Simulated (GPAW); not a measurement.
The system is CuF.

```
Cu F
1.0
     2.47101    0.00000    0.00000
     0.00000    2.47101    0.00000
     0.00000    0.00000    3.41650
Cu F
1 1
Direct
  0.00000 0.00000 0.00000
  0.50000 0.50000 0.50000
```

The cell was built by a generator and needn't be a form met in nature.

Base run:

| Item | Value |
| --- | --- |
| Program | GPAW 26.7.0 |
| Functional | LDA |
| Potentials or basis | the program's PAW data sets (release 1.2.1) made for this functional |
| Cutoff | 650 eV |
| Basis | pw |
| k mesh | 9 × 9 × 6 |
| Occupations | fermi-dirac, width 0.05 eV |
| Spin | no spin polarisation |
| Hubbard terms | Cu d U = 4 eV |

Its results: band gap on the k mesh none (metal or under the smearing width); pressure -11.3 GPa.

Task: The run is repeated on the same cell with these changes: cutoff from 650 eV to 600 eV; hubbard terms from Cu d U = 4 eV to none. What comes out?

Result: Band gap on the k mesh none (metal or under the smearing width); pressure -9.1 GPa.

Caveats: the cutoff is short for stress and forces, so pressures can be off by a GPa or more; the run has no spin polarisation; U without spin polarisation on a metal has little footing (some runs); semilocal functionals often make such compounds metallic where correlation or magnetic order opens a gap, which also shifts bond lengths (some runs).

Not every run made on this cell is shown here.

Wall time of the runs with 2 atoms in the input: LDA single point, 10 s on one thread of Arm Neoverse V2; LDA+U single point, 22 s on one thread of Intel Xeon at 2.3 GHz. This isn't a like-for-like benchmark. The hosts were shared with other jobs.
